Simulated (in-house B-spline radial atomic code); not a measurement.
# Lv⁸⁺: excited configurations

How much energy does it take to promote electrons of Lv⁸⁺ to other shells? Each configuration is solved by itself and compared with the reference.

Method: Dirac-Hartree-Fock, average of configuration, Fermi nucleus, basis-set limit. Code: in-house B-spline radial atomic code version 1.

## 1. Starting point

```
element       : livermorium (Z = 116)
charge        : +8
electrons     : 108
configuration : [Rn] 5f14 6d6 7s2
Hamiltonian   : Dirac-Coulomb
nucleus       : Fermi, rms radius 6.123 fm
```

Outer shells as boxes (Hund's rule):

[Rn] 5f14 6d6 7s2
```
[Rn] core
5f [↑↓][↑↓][↑↓][↑↓][↑↓][↑↓][↑↓]
6d [↑↓][↑ ][↑ ][↑ ][↑ ]
7s [↑↓]
```

The boxes draw the filling by Hund's rule, which heavy ions in jj coupling don't follow; these runs average over all states of the configuration.

The configuration is taken from the isoelectronic series, and need not be the lowest at this charge.

Settings of the run:

```ini
Z = 116
electrons = 108.0
configuration = [Rn] 5f14 6d6 7s2
hamiltonian = dirac
method = hf
spin_polarised = False
nucleus = fermi
rms_radius = 6.122588435307758
mass_number = 293
atomic_mass = 293.204583
speed_of_light = 137.035999084
```

This reference run was done before. Its total energy is -52189.671049 hartree, and its levels are (the highest eight at most):

```
orbital  occupation  energy (eV)  <r> (bohr)
  6s1/2           2      -320.79      0.8427
  6p1/2           2      -270.35      0.8858
  5f5/2           6      -256.91      0.6305
  5f7/2           8      -248.11      0.6446
  6p3/2           4      -201.43       1.078
  6d3/2         2.4      -138.44       1.242
  6d5/2         3.6      -131.91       1.302
  7s1/2           2      -116.06       1.684
```

## 2. [Xe] 4f14 5d10 5f14 6s2 6p5 6d6 7s2 8d1

Changes to the settings of step 1:

```diff
@@ -2,3 +2,3 @@
 electrons = 108.0
-configuration = [Rn] 5f14 6d6 7s2
+configuration = [Xe] 4f14 5d10 5f14 6s2 6p5 6d6 7s2 8d1
 hamiltonian = dirac
```

The program writes no log. Results of the run, from its result record (rounded, main fields):

```text
status: converged
scf [iteration, energy, orbital gradient]:
  - [1, -52155.9071178, 4.78]
  - [2, -52180.2739731, 0.426]
  - [3, -52182.7675971, 0.151]
  - [4, -52182.9799311, 0.0679]
  - [5, -52183.0084748, 0.0115]
  - [6, -52183.0105214, 0.00371]
  - [7, -52183.010689, 0.000392]
  - [8, -52183.0106904, 3.89e-05]
  - [9, -52183.0106905, 9.66e-07]
energy [hartree]: {"total": -52183.0106905, "kinetic": 77729.0965811, "nuclear": -147019.379903, "coulomb": 17824.4377597, "exact_exchange": -717.165128502}
breit [hartree]: {"gaunt": 102.2774, "retardation": -10.1932, "frequency_dependence": -2.97079}
qed [hartree]: {"uehling": -40.73112, "wichmann_kroll": 2.615554}
recoil [hartree]: 0.04422614
orbitals [hartree, bohr; first row names the columns]:
  - ["name", "occ", "eps", "<r>"]
  - ["1s1/2", 2.0, -7800.1423, 0.0091518]
  - ["2s1/2", 2.0, -1626.6179, 0.037476]
  - ["2p1/2", 2.0, -1588.1938, 0.028698]
  - ["2p3/2", 4.0, -1098.517, 0.042824]
  - ["3s1/2", 2.0, -447.50875, 0.10001]
  - ["3p1/2", 2.0, -428.11234, 0.092043]
  - ["3p3/2", 4.0, -308.19624, 0.11715]
  - ["3d3/2", 4.0, -277.38952, 0.099758]
  - ["3d5/2", 6.0, -258.00259, 0.10643]
  - ["4s1/2", 2.0, -135.92843, 0.21483]
  - ["4p1/2", 2.0, -126.1812, 0.20994]
  - ["4p3/2", 4.0, -91.315295, 0.25449]
  - ["4d3/2", 4.0, -76.052012, 0.24563]
  - ["4d5/2", 6.0, -70.632857, 0.25726]
  - ["5s1/2", 2.0, -41.040632, 0.42464]
  - ["5p1/2", 2.0, -36.497074, 0.43037]
  - ["5p3/2", 4.0, -26.326668, 0.51486]
  - ["4f5/2", 6.0, -50.691891, 0.23624]
  - ["4f7/2", 8.0, -49.098192, 0.24162]
  - ["5d3/2", 4.0, -19.605627, 0.5395]
  - ["5d5/2", 6.0, -18.175928, 0.56368]
  - ["5f5/2", 6.0, -9.9872833, 0.62816]
  - ["5f7/2", 8.0, -9.6647804, 0.64197]
  - ["6s1/2", 2.0, -12.235637, 0.83817]
  - ["6p1/2", 1.6667, -10.417386, 0.88052]
  - ["6p3/2", 3.3333, -7.8544501, 1.0666]
  - ["6d3/2", 2.4, -5.4813974, 1.2218]
  - ["6d5/2", 3.6, -5.2234261, 1.2781]
  - ["7s1/2", 2.0, -4.5666398, 1.6477]
  - ["8d3/2", 0.4, -1.5491184, 4.1335]
  - ["8d5/2", 0.6, -1.5149535, 4.232]
sum_r [bohr^k]: {"-1": 1268.709, "1": 49.89121, "2": 57.68528}
energy_minus_base [hartree]: 6.66035816
```

It took 2 s on 1 thread, shared host.

energy_minus_base is the energy less that of the reference run.

## 3. Configuration [Rn] 5f13 6d6 7s2 10d1

Changes to the settings of step 2:

```diff
@@ -2,3 +2,3 @@
 electrons = 108.0
-configuration = [Xe] 4f14 5d10 5f14 6s2 6p5 6d6 7s2 8d1
+configuration = [Rn] 5f13 6d6 7s2 10d1
 hamiltonian = dirac
```

Main fields:

```text
status: converged
scf [iteration, energy, orbital gradient]:
  - [1, -52152.4115614, 4.77]
  - [2, -52178.4585166, 0.438]
  - [3, -52181.1204816, 0.149]
  - [4, -52181.3499184, 0.0676]
  - [5, -52181.3805774, 0.0128]
  - [6, -52181.3827884, 0.00373]
  - [7, -52181.3829852, 0.000357]
  - [8, -52181.382986, 4.02e-05]
  - [9, -52181.382986, 1.19e-06]
  - [10, -52181.382986, 1.43e-07]
energy [hartree]: {"total": -52181.382986, "kinetic": 77733.6583172, "nuclear": -146981.859639, "coulomb": 17783.3281034, "exact_exchange": -716.509767561}
breit [hartree]: {"gaunt": 102.3087, "retardation": -10.19748, "frequency_dependence": -2.97268}
qed [hartree]: {"uehling": -40.73412, "wichmann_kroll": 2.615777}
recoil [hartree]: 0.0442142
orbitals [hartree, bohr; first row names the columns]:
  - ["name", "occ", "eps", "<r>"]
  - ["1s1/2", 2.0, -7800.4959, 0.0091518]
  - ["2s1/2", 2.0, -1627.0322, 0.037476]
  - ["2p1/2", 2.0, -1588.596, 0.028699]
  - ["2p3/2", 4.0, -1098.9411, 0.042825]
  - ["3s1/2", 2.0, -447.97358, 0.10001]
  - ["3p1/2", 2.0, -428.57461, 0.092044]
  - ["3p3/2", 4.0, -308.6614, 0.11714]
  - ["3d3/2", 4.0, -277.84865, 0.099758]
  - ["3d5/2", 6.0, -258.46394, 0.10643]
  - ["4s1/2", 2.0, -136.38285, 0.21481]
  - ["4p1/2", 2.0, -126.63684, 0.20991]
  - ["4p3/2", 4.0, -91.761547, 0.25444]
  - ["4d3/2", 4.0, -76.495833, 0.24559]
  - ["4d5/2", 6.0, -71.074516, 0.2572]
  - ["5s1/2", 2.0, -41.451564, 0.42417]
  - ["5p1/2", 2.0, -36.90242, 0.42951]
  - ["5p3/2", 4.0, -26.694476, 0.51316]
  - ["4f5/2", 6.0, -51.13389, 0.23642]
  - ["4f7/2", 8.0, -49.539302, 0.2418]
  - ["5d3/2", 4.0, -19.943578, 0.53823]
  - ["5d5/2", 6.0, -18.501553, 0.56204]
  - ["6s1/2", 2.0, -12.553948, 0.83528]
  - ["6p1/2", 2.0, -10.675191, 0.8762]
  - ["6p3/2", 4.0, -8.057388, 1.0606]
  - ["5f5/2", 5.5714, -10.319625, 0.62395]
  - ["5f7/2", 7.4286, -9.9905981, 0.63736]
  - ["6d3/2", 2.4, -5.6756855, 1.2097]
  - ["6d5/2", 3.6, -5.4150144, 1.2656]
  - ["7s1/2", 2.0, -4.7138393, 1.6357]
  - ["10d3/2", 0.4, -0.79371298, 8.2492]
  - ["10d5/2", 0.6, -0.78131015, 8.3844]
sum_r [bohr^k]: {"-1": 1268.386, "1": 54.18052, "2": 115.6536}
energy_minus_base [hartree]: 8.28806261
```

It took 2.4 s on 1 thread, shared host.

## 4. Run with [Rn] 5f14 6d6 7s1 10d1

Changes to the settings of step 3:

```diff
@@ -2,3 +2,3 @@
 electrons = 108.0
-configuration = [Rn] 5f13 6d6 7s2 10d1
+configuration = [Rn] 5f14 6d6 7s1 10d1
 hamiltonian = dirac
```

Main fields:

```text
status: converged
scf [iteration, energy, orbital gradient]:
  - [1, -52159.5050879, 4.77]
  - [2, -52183.5173906, 0.515]
  - [3, -52185.966088, 0.151]
  - [4, -52186.1698145, 0.0676]
  - [5, -52186.1969218, 0.0131]
  - [6, -52186.1988743, 0.00341]
  - [7, -52186.1990358, 0.000408]
  - [8, -52186.1990377, 2.33e-05]
  - [9, -52186.1990377, 6.36e-07]
energy [hartree]: {"total": -52186.1990377, "kinetic": 77732.5391235, "nuclear": -147038.432385, "coulomb": 17837.7726764, "exact_exchange": -718.078452335}
breit [hartree]: {"gaunt": 102.292, "retardation": -10.19517, "frequency_dependence": -2.972251}
qed [hartree]: {"uehling": -40.72739, "wichmann_kroll": 2.615383}
recoil [hartree]: 0.04420958
orbitals [hartree, bohr; first row names the columns]:
  - ["name", "occ", "eps", "<r>"]
  - ["1s1/2", 2.0, -7799.9621, 0.0091518]
  - ["2s1/2", 2.0, -1626.4574, 0.037476]
  - ["2p1/2", 2.0, -1588.0335, 0.028698]
  - ["2p3/2", 4.0, -1098.3623, 0.042824]
  - ["3s1/2", 2.0, -447.36314, 0.10001]
  - ["3p1/2", 2.0, -427.96985, 0.092043]
  - ["3p3/2", 4.0, -308.05482, 0.11714]
  - ["3d3/2", 4.0, -277.24539, 0.099759]
  - ["3d5/2", 6.0, -257.85898, 0.10643]
  - ["4s1/2", 2.0, -135.78904, 0.21484]
  - ["4p1/2", 2.0, -126.04605, 0.20994]
  - ["4p3/2", 4.0, -91.180602, 0.25448]
  - ["4d3/2", 4.0, -75.914909, 0.24564]
  - ["4d5/2", 6.0, -70.495717, 0.25727]
  - ["5s1/2", 2.0, -40.911424, 0.42471]
  - ["5p1/2", 2.0, -36.374468, 0.43008]
  - ["5p3/2", 4.0, -26.205723, 0.51433]
  - ["4f5/2", 6.0, -50.554154, 0.23626]
  - ["4f7/2", 8.0, -48.960357, 0.24163]
  - ["5d3/2", 4.0, -19.485224, 0.54013]
  - ["5d5/2", 6.0, -18.053892, 0.56431]
  - ["6s1/2", 2.0, -12.203698, 0.8438]
  - ["6p1/2", 2.0, -10.357548, 0.88433]
  - ["6p3/2", 4.0, -7.8084671, 1.0718]
  - ["5f5/2", 6.0, -9.8754636, 0.63007]
  - ["5f7/2", 8.0, -9.5516168, 0.64405]
  - ["6d3/2", 2.4, -5.4819054, 1.2307]
  - ["6d5/2", 3.6, -5.234841, 1.2881]
  - ["7s1/2", 1.0, -4.6313094, 1.6586]
  - ["10d3/2", 0.4, -0.78772974, 8.3113]
  - ["10d5/2", 0.6, -0.77552966, 8.4465]
sum_r [bohr^k]: {"-1": 1268.873, "1": 53.58802, "2": 115.1257}
energy_minus_base [hartree]: 3.47201094
```

Wall time 2.4 s (1 thread, shared host).

## 5. Configuration [Xe] 4f14 5d10 5f14 6s2 6p5 6d6 7s2 10f1

Changes to the settings of step 4:

```diff
@@ -2,3 +2,3 @@
 electrons = 108.0
-configuration = [Rn] 5f14 6d6 7s1 10d1
+configuration = [Xe] 4f14 5d10 5f14 6s2 6p5 6d6 7s2 10f1
 hamiltonian = dirac
```

Main fields:

```text
status: converged
scf [iteration, energy, orbital gradient]:
  - [1, -52154.9254358, 4.78]
  - [2, -52179.3204766, 0.429]
  - [3, -52181.874866, 0.152]
  - [4, -52182.0881832, 0.0679]
  - [5, -52182.1166754, 0.0116]
  - [6, -52182.1187175, 0.00372]
  - [7, -52182.1188866, 0.000412]
  - [8, -52182.1188883, 3.62e-05]
  - [9, -52182.1188883, 1.11e-06]
energy [hartree]: {"total": -52182.1188883, "kinetic": 77728.2403116, "nuclear": -147001.452991, "coulomb": 17808.234142, "exact_exchange": -717.140350478}
breit [hartree]: {"gaunt": 102.2769, "retardation": -10.1931, "frequency_dependence": -2.970787}
qed [hartree]: {"uehling": -40.73121, "wichmann_kroll": 2.615559}
recoil [hartree]: 0.0442248
orbitals [hartree, bohr; first row names the columns]:
  - ["name", "occ", "eps", "<r>"]
  - ["1s1/2", 2.0, -7800.2975, 0.0091518]
  - ["2s1/2", 2.0, -1626.773, 0.037476]
  - ["2p1/2", 2.0, -1588.3489, 0.028698]
  - ["2p3/2", 4.0, -1098.6718, 0.042824]
  - ["3s1/2", 2.0, -447.66229, 0.10001]
  - ["3p1/2", 2.0, -428.26599, 0.092043]
  - ["3p3/2", 4.0, -308.34955, 0.11714]
  - ["3d3/2", 4.0, -277.54306, 0.099758]
  - ["3d5/2", 6.0, -258.15601, 0.10643]
  - ["4s1/2", 2.0, -136.08101, 0.21483]
  - ["4p1/2", 2.0, -126.33374, 0.20994]
  - ["4p3/2", 4.0, -91.467682, 0.25449]
  - ["4d3/2", 4.0, -76.204313, 0.24563]
  - ["4d5/2", 6.0, -70.785105, 0.25726]
  - ["5s1/2", 2.0, -41.192004, 0.42464]
  - ["5p1/2", 2.0, -36.648303, 0.43037]
  - ["5p3/2", 4.0, -26.477622, 0.51485]
  - ["4f5/2", 6.0, -50.844371, 0.23624]
  - ["4f7/2", 8.0, -49.25065, 0.24161]
  - ["5d3/2", 4.0, -19.756324, 0.53949]
  - ["5d5/2", 6.0, -18.326495, 0.56366]
  - ["5f5/2", 6.0, -10.137652, 0.62806]
  - ["5f7/2", 8.0, -9.8150743, 0.64186]
  - ["6s1/2", 2.0, -12.383813, 0.83803]
  - ["6p1/2", 1.6667, -10.564821, 0.88038]
  - ["6p3/2", 3.3333, -8.000365, 1.0663]
  - ["6d3/2", 2.4, -5.6257903, 1.2211]
  - ["6d5/2", 3.6, -5.3672187, 1.2772]
  - ["7s1/2", 2.0, -4.7052751, 1.6449]
  - ["10f5/2", 0.42857, -0.63829266, 9.9679]
  - ["10f7/2", 0.57143, -0.63533953, 10.019]
sum_r [bohr^k]: {"-1": 1268.554, "1": 55.68184, "2": 150.0823}
energy_minus_base [hartree]: 7.5521603
```

It took 2.4 s on 1 thread, shared host.

## 6. Run with [Rn] 5f14 6d6 6g1 7s1

Changes to the settings of step 5:

```diff
@@ -2,3 +2,3 @@
 electrons = 108.0
-configuration = [Xe] 4f14 5d10 5f14 6s2 6p5 6d6 7s2 10f1
+configuration = [Rn] 5f14 6d6 6g1 7s1
 hamiltonian = dirac
```

Main fields:

```text
status: converged
scf [iteration, energy, orbital gradient]:
  - [1, -52159.9293393, 4.77]
  - [2, -52183.9768554, 0.523]
  - [3, -52186.5793974, 0.152]
  - [4, -52186.7639407, 0.0681]
  - [5, -52186.7924655, 0.0155]
  - [6, -52186.7948434, 0.0046]
  - [7, -52186.7951557, 0.000379]
  - [8, -52186.7951565, 3.07e-05]
  - [9, -52186.7951566, 2e-06]
  - [10, -52186.7951566, 1.9e-07]
energy [hartree]: {"total": -52186.7951566, "kinetic": 77732.8325355, "nuclear": -147065.879106, "coulomb": 17864.4171924, "exact_exchange": -718.165778367}
breit [hartree]: {"gaunt": 102.2886, "retardation": -10.19468, "frequency_dependence": -2.97217}
qed [hartree]: {"uehling": -40.72722, "wichmann_kroll": 2.615372}
recoil [hartree]: 0.04420834
orbitals [hartree, bohr; first row names the columns]:
  - ["name", "occ", "eps", "<r>"]
  - ["1s1/2", 2.0, -7799.7242, 0.0091518]
  - ["2s1/2", 2.0, -1626.2167, 0.037476]
  - ["2p1/2", 2.0, -1587.7937, 0.028698]
  - ["2p3/2", 4.0, -1098.121, 0.042824]
  - ["3s1/2", 2.0, -447.11616, 0.10001]
  - ["3p1/2", 2.0, -427.72368, 0.092042]
  - ["3p3/2", 4.0, -307.80616, 0.11714]
  - ["3d3/2", 4.0, -276.99842, 0.099758]
  - ["3d5/2", 6.0, -257.61133, 0.10643]
  - ["4s1/2", 2.0, -135.53235, 0.21483]
  - ["4p1/2", 2.0, -125.78985, 0.20993]
  - ["4p3/2", 4.0, -90.92214, 0.25448]
  - ["4d3/2", 4.0, -75.657226, 0.24564]
  - ["4d5/2", 6.0, -70.237462, 0.25726]
  - ["5s1/2", 2.0, -40.649355, 0.42474]
  - ["5p1/2", 2.0, -36.112943, 0.43012]
  - ["5p3/2", 4.0, -25.946498, 0.51444]
  - ["4f5/2", 6.0, -50.297596, 0.23625]
  - ["4f7/2", 8.0, -48.703454, 0.24162]
  - ["5d3/2", 4.0, -19.228124, 0.54032]
  - ["5d5/2", 6.0, -17.797694, 0.56455]
  - ["6s1/2", 2.0, -11.96119, 0.84484]
  - ["6p1/2", 2.0, -10.118593, 0.88575]
  - ["6p3/2", 4.0, -7.5824724, 1.0748]
  - ["5f5/2", 6.0, -9.6255189, 0.63081]
  - ["5f7/2", 8.0, -9.3022047, 0.64488]
  - ["6d3/2", 2.4, -5.2678655, 1.2368]
  - ["6d5/2", 3.6, -5.0244753, 1.295]
  - ["6g7/2", 0.44444, -1.3828586, 3.3491]
  - ["6g9/2", 0.55556, -1.3795861, 3.3711]
  - ["7s1/2", 1.0, -4.4434854, 1.6686]
sum_r [bohr^k]: {"-1": 1269.11, "1": 48.63668, "2": 50.80231}
energy_minus_base [hartree]: 2.87589206
```

Run time: 2.2 s. Hardware: 1 thread, shared host.

Radial density 4πr²n(r) and radial functions P(r) = rR(r):

```
r (bohr)      4πr²n    6d5/2    6g9/2    7s1/2
 0.00145      128.1   0.0001   0.0000   0.1035
 0.00233      176.2   0.0002   0.0000   0.1126
 0.00375      213.9   0.0009   0.0000   0.1055
 0.00602      218.1   0.0033   0.0000   0.0685
 0.00967      189.8   0.0112   0.0000  -0.0093
  0.0155      186.5   0.0350   0.0000  -0.1105
  0.0249      231.7   0.0958   0.0001  -0.1537
  0.0401      213.1   0.2087   0.0005  -0.0176
  0.0643      216.0   0.2938   0.0030   0.2024
   0.103      222.4   0.1067   0.0160   0.0523
   0.166      179.0  -0.3392   0.0654  -0.2935
   0.267      140.4  -0.1419   0.1876   0.1916
   0.428      82.15   0.5627   0.3649   0.1955
   0.688      52.16  -0.0769   0.4825  -0.5746
    1.10      20.18  -1.0324   0.4560   0.3429
    1.77      3.960  -0.6457   0.1905   0.9317
    2.85     0.2562  -0.0881  -0.3910   0.2443
    4.57     0.2440  -0.0015  -0.4953   0.0074
    7.35   0.005821   0.0000  -0.0769   0.0000
    11.8  4.263e-07   0.0000  -0.0007   0.0000
```

On the record's full grid the radial density has clear maxima near r = 0.0047, 0.032, 0.082, 0.21, 3.6 bohr.

X-ray form factor of the spherical density:

```
sinθ/λ (1/Å)  f (electrons)
           0        108.000
         0.1        104.733
         0.2         97.646
         0.3         88.846
         0.4         79.913
         0.6         65.178
         0.8         54.512
           1         46.644
         1.4         36.194
         1.8         29.339
         2.5         20.595
           4         12.536
           6          8.076
```

## 7. Run with [Rn] 5f14 6d5 7s2 7d1

Changes to the settings of step 6:

```diff
@@ -2,3 +2,3 @@
 electrons = 108.0
-configuration = [Rn] 5f14 6d6 6g1 7s1
+configuration = [Rn] 5f14 6d5 7s2 7d1
 hamiltonian = dirac
```

Main fields:

```text
status: converged
scf [iteration, energy, orbital gradient]:
  - [1, -52160.913951, 4.77]
  - [2, -52184.4685123, 0.414]
  - [3, -52186.9316041, 0.152]
  - [4, -52187.1376081, 0.0678]
  - [5, -52187.1650784, 0.0114]
  - [6, -52187.1670492, 0.00321]
  - [7, -52187.167202, 0.000418]
  - [8, -52187.1672039, 3.92e-05]
  - [9, -52187.1672039, 1.19e-06]
  - [10, -52187.1672039, 1.73e-07]
energy [hartree]: {"total": -52187.1672039, "kinetic": 77736.9633016, "nuclear": -147059.019018, "coulomb": 17852.9539355, "exact_exchange": -718.065423233}
breit [hartree]: {"gaunt": 102.2965, "retardation": -10.19551, "frequency_dependence": -2.971986}
qed [hartree]: {"uehling": -40.7325, "wichmann_kroll": 2.615676}
recoil [hartree]: 0.04421172
orbitals [hartree, bohr; first row names the columns]:
  - ["name", "occ", "eps", "<r>"]
  - ["1s1/2", 2.0, -7799.818, 0.0091518]
  - ["2s1/2", 2.0, -1626.3275, 0.037476]
  - ["2p1/2", 2.0, -1587.8992, 0.028698]
  - ["2p3/2", 4.0, -1098.2307, 0.042824]
  - ["3s1/2", 2.0, -447.23232, 0.10001]
  - ["3p1/2", 2.0, -427.83696, 0.092043]
  - ["3p3/2", 4.0, -307.92111, 0.11714]
  - ["3d3/2", 4.0, -277.11185, 0.099759]
  - ["3d5/2", 6.0, -257.72521, 0.10643]
  - ["4s1/2", 2.0, -135.6559, 0.21483]
  - ["4p1/2", 2.0, -125.90981, 0.20994]
  - ["4p3/2", 4.0, -91.044638, 0.25448]
  - ["4d3/2", 4.0, -75.777221, 0.24564]
  - ["4d5/2", 6.0, -70.358054, 0.25727]
  - ["5s1/2", 2.0, -40.776713, 0.42464]
  - ["5p1/2", 2.0, -36.234308, 0.4301]
  - ["5p3/2", 4.0, -26.067228, 0.5144]
  - ["4f5/2", 6.0, -50.417378, 0.23625]
  - ["4f7/2", 8.0, -48.823538, 0.24163]
  - ["5d3/2", 4.0, -19.343949, 0.54016]
  - ["5d5/2", 6.0, -17.912924, 0.5643]
  - ["6s1/2", 2.0, -12.064618, 0.84042]
  - ["6p1/2", 2.0, -10.197159, 0.88229]
  - ["6p3/2", 4.0, -7.6338718, 1.0709]
  - ["5f5/2", 6.0, -9.7339259, 0.6295]
  - ["5f7/2", 8.0, -9.4101694, 0.64345]
  - ["6d3/2", 2.0, -5.3170875, 1.2261]
  - ["6d5/2", 3.0, -5.0701431, 1.283]
  - ["7s1/2", 2.0, -4.4209589, 1.6617]
  - ["7d3/2", 0.4, -2.4525303, 2.556]
  - ["7d5/2", 0.6, -2.3820436, 2.6404]
sum_r [bohr^k]: {"-1": 1269.051, "1": 48.1544, "2": 45.29907}
energy_minus_base [hartree]: 2.50384475
```

Run time: 1.5 s. Hardware: 1 thread, shared host.

## 8. Energies above the reference

| net move | configuration | energy above the reference (eV) | largest <r> (bohr) |
| --- | --- | --- | --- |
| 6d → 7d | [Rn] 5f14 6d5 7s2 7d1 | 68.133 | 2.64 |
| 7s → 6g | [Rn] 5f14 6d6 6g1 7s1 | 78.257 | 3.37 |
| 7s → 10d | [Rn] 5f14 6d6 7s1 10d1 | 94.478 | 8.45 |
| 6p → 8d | [Xe] 4f14 5d10 5f14 6s2 6p5 6d6 7s2 8d1 | 181.24 | 4.23 |
| 6p → 10f | [Xe] 4f14 5d10 5f14 6s2 6p5 6d6 7s2 10f1 | 205.50 | 10.0 |
| 5f → 10d | [Rn] 5f13 6d6 7s2 10d1 | 225.53 | 8.38 |

Quantum defects of the promoted electron, δ = n − ζ/√(−2ε) with ζ = 9 and ε its orbital energy in hartree:

| promotion | δ |
| --- | --- |
| 7s → 10d | 2.796 |
| 6p → 8d | 2.853 |
| 6p → 10f | 2.024 |
| 5f → 10d | 2.823 |

The energies run from 68.133 eV (6d → 7d) to 225.53 eV (5f → 10d). Koopmans' estimate of the ionisation threshold is 116.06 eV; 3 configurations exceed it by over 2 % and could autoionise. Two partly filled shells share a symmetry and can mix in the average, which may lower the energy, for: 6d → 7d; 7s → 10d; 6p → 8d; 5f → 10d. These are averages over configurations, without correlation, not spectroscopic levels.
